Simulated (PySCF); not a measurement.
**Eu(NCS)2: how tightly the ligands are held**

What does it cost to pull a ligand from Eu(NCS)2? The species was built from a template and needn't be a known compound.

Program: PySCF 2.14.0. Level of theory: BP86, Eu lcecp-0-SVP with ECP53, N def2-SVP, C def2-SVP, S def2-SVP; scalar-relativistic core potentials, no spin–orbit coupling. These are calculated values, not measurements.

4 further runs of the same task are left out: 2 for a known fault of the program, 2 that didn't finish.

### 1 Starting geometry

7 atoms, charge 0, spin multiplicity 1.

Bond lengths: Eu1–N2 2.381 Å, Eu1–N5 2.381 Å, N2–C3 1.216 Å, C3–S4 1.604 Å, N5–C6 1.216 Å, C6–S7 1.604 Å. Angles: N2–Eu1–N5 180.0°, Eu1–N2–C3 180.0°, N2–C3–S4 180.0°, Eu1–N5–C6 180.0°, N5–C6–S7 180.0°.

Coordinates:

```xyz
7

Eu    0.0000    0.0000    0.0000
N     0.0000    0.0000    2.3806
C     0.0000    0.0000    3.5965
S     0.0000    0.0000    5.2004
N     0.0000    0.0000   -2.3806
C     0.0000    0.0000   -3.5965
S     0.0000    0.0000   -5.2004
```

Formal oxidation states: Eu +2. Each metal's 7 4f electrons lie in its core potential, so multiplicities, spins and levels count the valence alone. An earlier session relaxed this geometry at BP86, Eu lcecp-0-SVP with ECP53, N def2-SVP, C def2-SVP, S def2-SVP (singlet, point group D∞h).

### 2 NCS taken off

The ligand (atoms 2, 3, 4) keeps its formal charge and a closed shell where it can; ligand and rest are solved at the complex's geometry, in vacuum, with the settings of the relaxation.

```
   part  charge    state   energy (Eh)
complex       0  singlet  -1011.337784
 ligand      -1  singlet   -490.943681
   rest       1  singlet   -520.148033
```

It took 1.8 s on 2 threads of Arm Neoverse V2, shared host.

### 3 Rigid scan of NCS

Atoms 2, 3, 4 move together along the line from atom 1; the distance is to the donor, the donors' midpoint or the ring centre. Each point starts from the density of the one before.

```
distance (Å)  energy from the relaxed point (eV)
        2.08                               0.628
        2.18                               0.243
        2.28                               0.053
        2.38                               0.000
        2.48                               0.042
        2.58                               0.147
        2.78                               0.467
        3.08                               1.039
        3.48                               1.762
```

It took 1.7 min on 2 threads of Arm Neoverse V2, shared host.

### 4 What came out

```
                    quantity      value
              taking off NCS    6.70 eV
stiffness of the NCS contact  9.5 eV/Å²
```

What this shows: Taking off NCS as a fragment of charge -1 costs 6.70 eV, much of it the attraction of the two charges. Near 2.38 Å the NCS contact has a stiffness of about 9.5 eV/Å², and the energy stands 1.76 eV higher at 3.48 Å. The free anion is solved without diffuse functions, no counterpoise correction is made, and the parts aren't relaxed; each of these makes the binding look larger. These are double-zeta-type bases without diffuse functions. Spin–orbit coupling is left out.
